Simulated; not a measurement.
# GaAsCl: the cost of one run

Method: DFT PBE+D3(BJ), scalar-relativistic, plane waves, PAW.

6 further runs of the same task are left out: 6 set aside as unsound or not needed.

## 1. The structure to begin with

The structure is trigonal, space group P3m1 (No. 156). Conventional cell: a = 4.024 Å, b = 4.024 Å, c = 17.588 Å, α = 90.00°, β = 90.00°, γ = 120.00°. Ga (site symmetry 3m) is surrounded by 1 Cl at 2.20 Å and 3 As at 2.40 Å. As (site symmetry 3m) has 3 Ga at 2.40 Å as nearest neighbours. Cl (site symmetry 3m) has 1 Ga at 2.20 Å as nearest neighbours.

Structure file:

```
Ga As Cl
1.0
     4.02415    0.00000    0.00000
    -2.01208    3.48502    0.00000
     0.00000    0.00000   17.58760
Ga As Cl
1 1 1
Direct
  0.33333 0.66667 0.26084
  0.66667 0.33333 0.22743
  0.33333 0.66667 0.38593
```

This is the geometry at the first point of the grid.

## 3. The grid

Atoms count from 1 in the order of the input.

Cl is moved over the surface cell at a fixed height above a rigid substrate; the origin of the map has the adsorbate above Ga1; the height is held at 2.20 Å.

First coordinate, position of Cl3 along the first surface vector, from above Ga1: 9 values from 0.000 to 0.889, periodic. Second coordinate, position of Cl3 along the second surface vector, from above Ga1: 9 values from 0.000 to 0.889, periodic.

Nothing else is relaxed. Points are written as (first, second).

The two vectors of the plane (Å): (4.024, 0.000, 0.000); (-2.012, 3.485, 0.000).

(The set-up runs are not shown.)

## 4. Grid point (0/9, 0/9) of the map's two axes

input.yaml

```yaml
crystal:
  lattice:
    - [4.0241507487, 0.0, 0.0]
    - [-2.0120753743, 3.485016777, 0.0]
    - [0.0, 0.0, 17.5876032423]
  atoms:
    - { symbol: Ga, position: [0.3333333333, 0.6666666667, 0.2608430028] }
    - { symbol: As, position: [0.6666666667, 0.3333333333, 0.2274329222] }
    - { symbol: Cl, position: [0.3333333333, 0.6666666667, 0.38593111], spin: 1.0 }
basis:
  ecutwfc: 420
kpoints:
  mp_grid: { grid: [9, 9, 1] }
hamiltonian:
  xc: pbe
  pseudopotentials: { kind: paw, paw: { folder: soft_1 } }
  dispersion: d3bj
scf:
  occupations: { method: gaussian, width: 0.05 }
output:
  forces: true
  eigenvalues: true
  populations: true
magnetization:
  spin_polarized: true
efield:
  axis: 3
  dipole_correction: true
  ramp_width: 0.04
```

Started as:

```bash
dft run input.yaml --threads 1 --pin off --max-ram 3072MiB --backend cpu --events-out ev --progress --plain --runs-dir out
```

**Question.** How long does this run take on 1 thread of Arm Neoverse V2, shared host, and how much memory does it need?

About 30 s, with a peak of 0.45 GiB.
